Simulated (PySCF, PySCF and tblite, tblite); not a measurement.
# C3HF7: conformers and averaged spectra

Which conformers does C3HF7 (`FC(F)C(F)(F)C(F)(F)F`) populate, and what do their averaged NMR parameters look like?

Computed with tblite 0.8.0 (tight binding) and PySCF 2.14.0 (DFT, with response routines of our own); each step states its level. Atoms count from 0 throughout.

### 1 The molecule as given

11 atoms, charge 0, multiplicity 1; geometry from: MMFF94s geometry.

Bonds of the start (Å): C1–C3 1.50, C1–F2 1.35, C1–H10 1.10, C3–C6 1.51, C3–F4 1.37, C3–F5 1.37, C6–F7 1.36, C6–F8 1.35, C6–F9 1.37, F0–C1 1.35.

### 2 GFN2-xTB relaxation, conformer 1

Job settings and geometry (Å):

```
{"job": {"xc": "GFN2-xTB", "basis": "xTB", "kind": "relax"}, "charge": 0, "multiplicity": 1}
F      1.074600     0.451800    -1.614600
C      1.193000     0.372400    -0.276000
F      1.115800     1.630600     0.215300
C      0.144400    -0.521000     0.327800
F      0.302400    -1.800900    -0.132400
F      0.339100    -0.620900     1.682200
C     -1.239100     0.001300     0.023100
F     -1.440300     1.243700     0.531500
F     -1.482200     0.053400    -1.301700
F     -2.202100    -0.801800     0.568700
H      2.199700    -0.006100    -0.049800
```

Run with:

```bash
> OMP_NUM_THREADS=1 python ens_run.py task.json out
```

One launch serves the whole session.

Standard output:

```text
step      E/eV     max force
  0   -1089.39904    2.288
  1   -1089.51718    0.452
  2   -1089.52608    0.378
  3   -1089.53677    0.263
  4   -1089.54004    0.149
  5   -1089.54236    0.129
  6   -1089.54435    0.134
  7   -1089.54629    0.148
  8   -1089.54762    0.098
  9   -1089.54866    0.094
 10   -1089.54972    0.119
 11   -1089.55094    0.131
 12   -1089.55201    0.088
 13   -1089.55284    0.075
 14   -1089.55357    0.077
 15   -1089.55419    0.095
 16   -1089.55456    0.060
 17   -1089.55470    0.021
 18   -1089.55470    0.021
 19   -1089.55474    0.017
 20   -1089.55484    0.017
 21   -1089.55485    0.013
 22   -1089.55487    0.009
 23   -1089.55488    0.007
 24   -1089.55489    0.006
 25   -1089.55489    0.005
 26   -1089.55489    0.004
 27   -1089.55490    0.004
```

The energy fell by 0.156 eV, and the atoms moved 0.06 Å (root mean square).

**GFN2-xTB relaxation, conformer 2**

Job settings and geometry (Å):

```
{"job": {"xc": "GFN2-xTB", "basis": "xTB", "kind": "relax"}, "charge": 0, "multiplicity": 1}
F      1.005400     1.418900    -0.926000
C      1.043800     0.093900    -0.686900
F      2.368700    -0.206100    -0.451500
C      0.211600    -0.279900     0.514800
F      0.310500    -1.633000     0.752800
F      0.668200     0.319100     1.648300
C     -1.225000     0.098200     0.243300
F     -2.042300    -0.265500     1.263900
F     -1.384200     1.422100     0.067000
F     -1.691500    -0.515400    -0.870400
H      0.740200    -0.449700    -1.581300
```

Standard output:

```text
step      E/eV     max force
  0   -1089.36754    2.108
  1   -1089.48716    0.448
  2   -1089.49268    0.227
  3   -1089.49900    0.196
  4   -1089.50126    0.128
  5   -1089.50286    0.121
  6   -1089.50422    0.098
  7   -1089.50543    0.093
  8   -1089.50611    0.069
  9   -1089.50658    0.072
 10   -1089.50714    0.098
 11   -1089.50792    0.115
 12   -1089.50874    0.094
 13   -1089.50939    0.073
 14   -1089.50990    0.064
 15   -1089.51033    0.060
 16   -1089.51062    0.042
 17   -1089.51077    0.038
 18   -1089.51077    0.038
 19   -1089.51083    0.035
 20   -1089.51103    0.026
 21   -1089.51110    0.031
 22   -1089.51124    0.033
 23   -1089.51140    0.039
 24   -1089.51160    0.045
 25   -1089.51178    0.040
 26   -1089.51193    0.031
 27   -1089.51208    0.032
 28   -1089.51225    0.037
 29   -1089.51245    0.043
 30   -1089.51268    0.053
 31   -1089.51298    0.057
 32   -1089.51339    0.070
 33   -1089.51395    0.089
 34   -1089.51474    0.099
 35   -1089.51584    0.121
 36   -1089.51735    0.133
 37   -1089.51903    0.104
 38   -1089.52015    0.075
 39   -1089.52065    0.049
 40   -1089.52093    0.045
 41   -1089.52120    0.063
 42   -1089.52097    0.113
 43   -1089.52166    0.041
 44   -1089.52179    0.030
 45   -1089.52192    0.021
 46   -1089.52197    0.022
 47   -1089.52204    0.015
 48   -1089.52207    0.014
 49   -1089.52209    0.014
 50   -1089.52211    0.016
 51   -1089.52214    0.018
 52   -1089.52218    0.019
 53   -1089.52221    0.017
 54   -1089.52224    0.012
 55   -1089.52227    0.015
 56   -1089.52230    0.015
 57   -1089.52232    0.012
 58   -1089.52234    0.011
 59   -1089.52236    0.010
 60   -1089.52238    0.011
 61   -1089.52239    0.010
 62   -1089.52241    0.010
 63   -1089.52242    0.012
 64   -1089.52243    0.013
 65   -1089.52245    0.011
 66   -1089.52246    0.011
 67   -1089.52247    0.012
 68   -1089.52249    0.014
 69   -1089.52251    0.013
 70   -1089.52254    0.013
 71   -1089.52256    0.011
 72   -1089.52258    0.011
 73   -1089.52259    0.011
 74   -1089.52261    0.013
 75   -1089.52263    0.012
 76   -1089.52264    0.014
 77   -1089.52266    0.012
 78   -1089.52267    0.008
 79   -1089.52268    0.008
 80   -1089.52268    0.004
```

Gain 0.155 eV; displacement 0.21 Å root mean square.

### 3 DFT optimisation, start 1: PBE0-D3(BJ)/def2-SVP

Job settings and geometry (Å):

```
{"job": {"kind": "geom", "xc": "PBE0", "basis": "def2-SVP", "d3": "d3bj", "grid": 1, "maxiter": 40}, "charge": 0, "multiplicity": 1}
F      1.131031     0.454221    -1.611769
C      1.261932     0.384492    -0.280240
F      1.175092     1.629522     0.206888
C      0.142280    -0.503233     0.320424
F      0.274391    -1.754383    -0.162323
F      0.316544    -0.578474     1.654501
C     -1.305065    -0.007442     0.032786
F     -1.503178     1.206638     0.533469
F     -1.544700     0.036793    -1.272815
F     -2.192109    -0.828326     0.584830
H      2.249207    -0.037137    -0.031714
```

Standard output:

```text
step      E/eV     max force
  0    -22107.02466   0.4727
  1    -22107.05675   0.3400
  2    -22107.06060   0.1103
  3    -22107.06124   0.0964
  4    -22107.06089   0.1577
  5    -22107.05923   0.2684
  6    -22107.06128   0.0880
  7    -22107.06185   0.0151
```

It took 2.4 min on 1 thread of Intel Xeon Platinum 8259CL at 2.50GHz, shared host; peak memory 0.56 GiB.

The energy fell by 0.037 eV, and the atoms moved 0.08 Å (root mean square).

### 4 DFT optimisation, start 2: PBE0-D3(BJ)/def2-SVP

Job settings and geometry (Å):

```
{"job": {"kind": "geom", "xc": "PBE0", "basis": "def2-SVP", "d3": "d3bj", "grid": 1, "maxiter": 40}, "charge": 0, "multiplicity": 1}
F      0.842153     1.270919    -1.175376
C      1.104601     0.036696    -0.718850
F      2.396311    -0.003741    -0.372950
C      0.217084    -0.278909     0.514135
F      0.240062    -1.610928     0.733638
F      0.682996     0.314039     1.623287
C     -1.262054     0.151475     0.283811
F     -2.066656    -0.407517     1.176614
F     -1.405284     1.466061     0.361169
F     -1.662883    -0.240040    -0.929685
H      0.919093    -0.695385    -1.521759
```

Standard output:

```text
step      E/eV     max force
  0    -22106.99487   0.4733
  1    -22107.03272   0.4289
  2    -22107.02490   0.2896
  3    -22107.03666   0.1246
  4    -22107.03856   0.0446
  5    -22107.03895   0.1503
  6    -22107.03940   0.0437
  7    -22107.03965   0.0148
```

Wall time 1.9 min (1 thread of Intel Xeon Platinum 8259CL at 2.50GHz, shared host); peak memory 0.56 GiB.

The energy fell by 0.045 eV, and the atoms moved 0.10 Å (root mean square).

### 5 Shieldings, conformer 1: WP04/pcSseg-1 in chloroform

Job settings and geometry (Å):

```
{"job": {"xc": "WP04", "basis": "pcSseg-1", "solvent": "chloroform", "kind": "nmr", "pop": true}, "charge": 0, "multiplicity": 1}
F      1.180614     0.340455    -1.631359
C      1.255150     0.373738    -0.296257
F      1.136821     1.640447     0.120893
C      0.135818    -0.480437     0.311701
F      0.254430    -1.722305    -0.178696
F      0.321573    -0.518091     1.639773
C     -1.306529     0.000496     0.049162
F     -1.524658     1.156969     0.654909
F     -1.514012     0.146418    -1.251035
F     -2.159475    -0.896781     0.520648
H      2.225693    -0.038238     0.034298
```

Standard output:

```text
coarse grid: 11480 points
cycle   1  E = -827.4097723603  dE =  1.894e+00  |g| = 1.896e+00  |ddm| = 2.941e+00
cycle   2  E = -826.2604946874  dE =  1.149e+00  |g| = 3.374e+00  |ddm| = 2.375e+00
cycle   3  E = -827.9104239070  dE = -1.650e+00  |g| = 1.629e-01  |ddm| = 1.676e+00
cycle   4  E = -827.9144511733  dE = -4.027e-03  |g| = 8.772e-02  |ddm| = 1.645e-01
cycle   5  E = -827.9156492318  dE = -1.198e-03  |g| = 2.987e-02  |ddm| = 5.567e-02
cycle   6  E = -827.9157811450  dE = -1.319e-04  |g| = 3.944e-03  |ddm| = 1.589e-02
cycle   7  E = -827.9157831705  dE = -2.025e-06  |g| = 1.071e-03  |ddm| = 2.415e-03
final grid: 120224 points
cycle   8  E = -828.0512779224  dE = -8.548e-05  |g| = 8.882e-03  |ddm| = 3.021e-02
cycle   9  E = -828.0512593397  dE =  1.858e-05  |g| = 1.441e-02  |ddm| = 1.072e-02
cycle  10  E = -828.0512895479  dE = -3.021e-05  |g| = 5.039e-04  |ddm| = 6.472e-03
cycle  11  E = -828.0512895827  dE = -3.475e-08  |g| = 2.381e-04  |ddm| = 4.776e-04
cycle  12  E = -828.0512895909  dE = -8.215e-09  |g| = 7.767e-05  |ddm| = 1.499e-04
cycle  13  E = -828.0512895917  dE = -7.988e-10  |g| = 1.675e-05  |ddm| = 4.468e-05
converged SCF energy = -828.0512895917

GIAO shielding tensors (ppm)
atom      isotropic    diamagn.    paramagn.     s11        s22        s33       span
  0 F      322.322     474.950    -152.627    225.013    351.603    390.351    165.337
  1 C       56.105     240.215    -184.110     40.376     62.568     65.371     24.996
  2 F      324.874     475.356    -150.482    227.607    352.641    394.374    166.767
  3 C       56.979     245.690    -188.710     38.167     65.472     67.299     29.132
  4 F      313.263     475.175    -161.912    221.833    351.264    366.692    144.860
  5 F      312.513     475.295    -162.781    220.680    350.906    365.955    145.274
  6 C       44.839     242.903    -198.063     33.245     48.652     52.620     19.376
  7 F      263.956     474.897    -210.941    187.331    259.022    345.515    158.183
  8 F      265.534     475.353    -209.819    189.394    259.925    347.282    157.888
  9 F      266.901     472.504    -205.604    189.022    255.035    356.645    167.623
 10 H       25.318      25.667      -0.350     23.478     23.819     28.656      5.178
```

It took 29 s on 1 thread of Intel Xeon Platinum 8259CL at 2.50GHz, shared host; peak memory 1 GiB.

Key values: HOMO -11.61 eV, LUMO -1.17 eV; dipole 1.87 D.

### 6 Single-point energy, conformer 1: PBE0/def2-SVPD in chloroform

The job, as its differences from that of step 5:

```diff
@@ -1,2 +1,2 @@
-{"job": {"xc": "WP04", "basis": "pcSseg-1", "solvent": "chloroform", "kind": "nmr", "pop": true}, "charge": 0, "multiplicity": 1}
+{"job": {"xc": "PBE0", "basis": "def2-SVPD", "solvent": "chloroform", "kind": "sp"}, "charge": 0, "multiplicity": 1}
 F      1.180614     0.340455    -1.631359
```

Standard output:

```text
coarse grid: 11480 points
cycle   1  E = -812.1265766848  dE =  1.801e+00  |g| = 1.179e+00  |ddm| = 4.075e+00
cycle   2  E = -811.8186356589  dE =  3.079e-01  |g| = 1.849e+00  |ddm| = 2.544e+00
cycle   3  E = -812.3659090488  dE = -5.473e-01  |g| = 6.749e-02  |ddm| = 1.549e+00
cycle   4  E = -812.3664346626  dE = -5.256e-04  |g| = 3.765e-02  |ddm| = 9.962e-02
cycle   5  E = -812.3666545263  dE = -2.199e-04  |g| = 1.085e-02  |ddm| = 3.886e-02
cycle   6  E = -812.3666719332  dE = -1.741e-05  |g| = 1.955e-03  |ddm| = 9.902e-03
cycle   7  E = -812.3666725914  dE = -6.582e-07  |g| = 4.282e-04  |ddm| = 2.435e-03
final grid: 120224 points
cycle   8  E = -812.4704828939  dE = -4.573e-05  |g| = 7.348e-03  |ddm| = 7.288e-02
cycle   9  E = -812.4704735175  dE =  9.376e-06  |g| = 1.075e-02  |ddm| = 1.487e-02
cycle  10  E = -812.4704923235  dE = -1.881e-05  |g| = 3.642e-04  |ddm| = 8.359e-03
cycle  11  E = -812.4704923447  dE = -2.112e-08  |g| = 1.829e-04  |ddm| = 5.591e-04
cycle  12  E = -812.4704923501  dE = -5.409e-09  |g| = 4.922e-05  |ddm| = 1.875e-04
cycle  13  E = -812.4704923504  dE = -3.606e-10  |g| = 1.463e-05  |ddm| = 5.454e-05
converged SCF energy = -812.4704923504
```

Wall time 21 s (1 thread of Intel Xeon Platinum 8259CL at 2.50GHz, shared host); peak memory 0.96 GiB.

In short: HOMO -10.22 eV, LUMO 0.79 eV; dipole 1.78 D.

### 7 Shieldings, conformer 2: WP04/pcSseg-1 in chloroform

Job settings and geometry (Å):

```
{"job": {"xc": "WP04", "basis": "pcSseg-1", "solvent": "chloroform", "kind": "nmr", "pop": false}, "charge": 0, "multiplicity": 1}
F      0.961995     1.335266    -1.071941
C      1.104694     0.050027    -0.715353
F      2.374404    -0.169459    -0.356342
C      0.207605    -0.249427     0.492336
F      0.268525    -1.570891     0.722389
F      0.655493     0.403526     1.569053
C     -1.273573     0.125699     0.278021
F     -2.022113    -0.424972     1.218986
F     -1.436449     1.436408     0.309779
F     -1.673618    -0.329871    -0.909552
H      0.838461    -0.603636    -1.563341
```

Standard output:

```text
coarse grid: 11480 points
cycle   1  E = -827.4049103626  dE =  1.893e+00  |g| = 1.899e+00  |ddm| = 2.940e+00
cycle   2  E = -826.2091124953  dE =  1.196e+00  |g| = 3.421e+00  |ddm| = 2.408e+00
cycle   3  E = -827.9082246838  dE = -1.699e+00  |g| = 1.665e-01  |ddm| = 1.708e+00
cycle   4  E = -827.9123500217  dE = -4.125e-03  |g| = 9.137e-02  |ddm| = 1.674e-01
cycle   5  E = -827.9136090717  dE = -1.259e-03  |g| = 3.181e-02  |ddm| = 5.811e-02
cycle   6  E = -827.9137587543  dE = -1.497e-04  |g| = 4.037e-03  |ddm| = 1.699e-02
cycle   7  E = -827.9137608744  dE = -2.120e-06  |g| = 1.276e-03  |ddm| = 2.674e-03
final grid: 120224 points
cycle   8  E = -828.0507385287  dE = -8.674e-05  |g| = 9.700e-03  |ddm| = 2.826e-02
cycle   9  E = -828.0507152944  dE =  2.323e-05  |g| = 1.595e-02  |ddm| = 1.175e-02
cycle  10  E = -828.0507524716  dE = -3.718e-05  |g| = 5.029e-04  |ddm| = 7.185e-03
cycle  11  E = -828.0507525071  dE = -3.555e-08  |g| = 2.397e-04  |ddm| = 4.985e-04
cycle  12  E = -828.0507525161  dE = -8.992e-09  |g| = 8.125e-05  |ddm| = 1.656e-04
cycle  13  E = -828.0507525170  dE = -8.608e-10  |g| = 1.969e-05  |ddm| = 4.719e-05
converged SCF energy = -828.0507525170

GIAO shielding tensors (ppm)
atom      isotropic    diamagn.    paramagn.     s11        s22        s33       span
  0 F      324.062     474.960    -150.898    223.879    347.616    400.692    176.813
  1 C       56.976     241.621    -184.646     39.890     58.880     72.157     32.267
  2 F      330.891     471.618    -140.727    224.741    354.379    413.553    188.813
  3 C       56.333     244.644    -188.310     39.978     61.565     67.456     27.478
  4 F      313.197     474.864    -161.667    222.391    341.941    375.259    152.868
  5 F      324.940     474.819    -149.879    231.063    357.053    386.703    155.640
  6 C       44.431     243.841    -199.410     33.208     47.479     52.607     19.399
  7 F      269.430     472.217    -202.787    191.951    261.641    354.698    162.746
  8 F      264.081     474.500    -210.420    187.670    261.039    343.533    155.863
  9 F      267.507     475.921    -208.415    185.433    261.054    356.032    170.599
 10 H       25.312      27.305      -1.994     23.210     25.027     27.699      4.489
```

It took 33 s on 1 thread of Intel Xeon Platinum 8259CL at 2.50GHz, shared host; peak memory 1 GiB.

This run: HOMO -11.67 eV, LUMO -1.19 eV; dipole 1.81 D.

### 8 Single-point energy, conformer 2: PBE0/def2-SVPD in chloroform

The job, as its differences from that of step 7:

```diff
@@ -1,2 +1,2 @@
-{"job": {"xc": "WP04", "basis": "pcSseg-1", "solvent": "chloroform", "kind": "nmr", "pop": false}, "charge": 0, "multiplicity": 1}
+{"job": {"xc": "PBE0", "basis": "def2-SVPD", "solvent": "chloroform", "kind": "sp"}, "charge": 0, "multiplicity": 1}
 F      0.961995     1.335266    -1.071941
```

Standard output:

```text
coarse grid: 11480 points
cycle   1  E = -812.1243033616  dE =  1.798e+00  |g| = 1.180e+00  |ddm| = 4.046e+00
cycle   2  E = -811.8052112249  dE =  3.191e-01  |g| = 1.868e+00  |ddm| = 2.531e+00
cycle   3  E = -812.3644571971  dE = -5.592e-01  |g| = 6.981e-02  |ddm| = 1.560e+00
cycle   4  E = -812.3650202024  dE = -5.630e-04  |g| = 3.932e-02  |ddm| = 1.097e-01
cycle   5  E = -812.3652559552  dE = -2.358e-04  |g| = 1.186e-02  |ddm| = 3.988e-02
cycle   6  E = -812.3652768261  dE = -2.087e-05  |g| = 1.979e-03  |ddm| = 1.025e-02
cycle   7  E = -812.3652774952  dE = -6.691e-07  |g| = 5.182e-04  |ddm| = 2.530e-03
final grid: 120224 points
cycle   8  E = -812.4706069498  dE = -4.669e-05  |g| = 7.809e-03  |ddm| = 7.239e-02
cycle   9  E = -812.4705957836  dE =  1.117e-05  |g| = 1.155e-02  |ddm| = 1.552e-02
cycle  10  E = -812.4706174230  dE = -2.164e-05  |g| = 3.217e-04  |ddm| = 8.894e-03
cycle  11  E = -812.4706174395  dE = -1.654e-08  |g| = 1.739e-04  |ddm| = 5.837e-04
cycle  12  E = -812.4706174448  dE = -5.224e-09  |g| = 4.865e-05  |ddm| = 1.952e-04
cycle  13  E = -812.4706174451  dE = -3.299e-10  |g| = 1.646e-05  |ddm| = 5.144e-05
converged SCF energy = -812.4706174451
```

It took 23 s on 1 thread of Intel Xeon Platinum 8259CL at 2.50GHz, shared host; peak memory 0.93 GiB.

Key values: HOMO -10.32 eV, LUMO 0.59 eV; dipole 1.75 D.

### 9 Couplings, conformer 1: B3LYP/pcJ-1+pcSseg-1

Job settings and geometry (Å):

```
{"job": {"xc": "B3LYP", "basis": {"default": "pcSseg-1", "H": "pcJ-1", "F": "pcJ-1"}, "nuclei": ["H", "F", "P", "Si", "B"], "kind": "j"}, "charge": 0, "multiplicity": 1}
F      1.180614     0.340455    -1.631359
C      1.255150     0.373738    -0.296257
F      1.136821     1.640447     0.120893
C      0.135818    -0.480437     0.311701
F      0.254430    -1.722305    -0.178696
F      0.321573    -0.518091     1.639773
C     -1.306529     0.000496     0.049162
F     -1.524658     1.156969     0.654909
F     -1.514012     0.146418    -1.251035
F     -2.159475    -0.896781     0.520648
H      2.225693    -0.038238     0.034298
```

Standard output:

```text
coarse grid: 11480 points
cycle   1  E = -813.4321620387  dE =  1.801e+00  |g| = 1.337e+00  |ddm| = 2.833e+00
cycle   2  E = -812.9409138042  dE =  4.912e-01  |g| = 2.298e+00  |ddm| = 1.732e+00
cycle   3  E = -813.7096426074  dE = -7.687e-01  |g| = 6.362e-02  |ddm| = 1.125e+00
cycle   4  E = -813.7098984902  dE = -2.559e-04  |g| = 5.075e-02  |ddm| = 5.731e-02
cycle   5  E = -813.7102737623  dE = -3.753e-04  |g| = 1.194e-02  |ddm| = 2.863e-02
cycle   6  E = -813.7102911402  dE = -1.738e-05  |g| = 2.532e-03  |ddm| = 6.540e-03
cycle   7  E = -813.7102921691  dE = -1.029e-06  |g| = 6.203e-04  |ddm| = 1.904e-03
final grid: 120224 points
cycle   8  E = -813.8001339962  dE = -2.671e-04  |g| = 7.856e-03  |ddm| = 2.005e-02
cycle   9  E = -813.8001231224  dE =  1.087e-05  |g| = 1.167e-02  |ddm| = 8.962e-03
cycle  10  E = -813.8001418958  dE = -1.877e-05  |g| = 4.843e-04  |ddm| = 5.416e-03
cycle  11  E = -813.8001419226  dE = -2.679e-08  |g| = 2.861e-04  |ddm| = 4.758e-04
cycle  12  E = -813.8001419347  dE = -1.213e-08  |g| = 6.284e-05  |ddm| = 1.867e-04
cycle  13  E = -813.8001419352  dE = -5.134e-10  |g| = 1.258e-05  |ddm| = 3.588e-05
converged SCF energy = -813.8001419352

Indirect spin-spin couplings (Hz)
  i      j    bonds     total        FC       PSO       DSO        SD
  0 F    2 F    2    269.545    41.099   139.401    -0.224    89.269
  0 F    4 F    3    -14.962    -1.423   -14.645     0.565     0.541
  0 F    5 F    3     -0.061   -21.166     0.925    -1.383    21.562
  0 F    7 F    4     -0.247    -1.043     1.760    -0.473    -0.492
  0 F    8 F    4     23.995    31.591   -11.177     1.297     2.284
  0 F    9 F    4      1.193     1.522     0.542    -1.078     0.206
  0 F   10 H    2     59.243    61.871     1.179    -0.528    -3.278
  2 F    4 F    3     -2.628   -21.831    -1.009    -1.391    21.602
  2 F    5 F    3    -11.561    -1.993    -8.208     0.408    -1.768
  2 F    7 F    4     21.094    26.553    -9.207     1.254     2.495
  2 F    8 F    4      0.682    -0.499     2.517     0.021    -1.358
  2 F    9 F    4      0.687     0.585     1.520    -1.180    -0.237
  2 F   10 H    2     59.097    61.598     1.324    -0.514    -3.312
  4 F    5 F    2    281.498    44.556   148.216     0.054    88.671
  4 F    7 F    3     17.832   -12.836    11.778    -1.479    20.368
  4 F    8 F    3    -14.372    -3.124    -8.665     0.417    -3.001
  4 F    9 F    3    -21.837    -5.676   -18.300     0.667     1.472
  4 F   10 H    3      1.940     1.989    -0.127     0.573    -0.494
  5 F    7 F    3    -17.621    -3.930   -14.180     0.662    -0.173
  5 F    8 F    3     20.342   -11.587    11.795    -1.470    21.605
  5 F    9 F    3    -21.630    -7.286   -13.807     0.411    -0.948
  5 F   10 H    3      4.341     4.546    -0.442     0.811    -0.575
  7 F    8 F    2     60.012    29.551   -19.380     0.012    49.828
  7 F    9 F    2     58.579    32.416   -24.460    -0.055    50.680
  8 F    9 F    2     62.385    32.626   -21.716    -0.044    51.518
  8 F   10 H    4     -0.938    -0.714     1.341    -1.445    -0.120
  9 F   10 H    4      6.650     6.691     1.387    -1.553     0.125
```

It took 1.7 min on 1 thread of Intel Xeon Platinum 8259CL at 2.50GHz, shared host; peak memory 1.1 GiB.

In short: HOMO -10.00 eV, LUMO 0.85 eV; dipole 1.49 D.

[end of part 1 of 2]
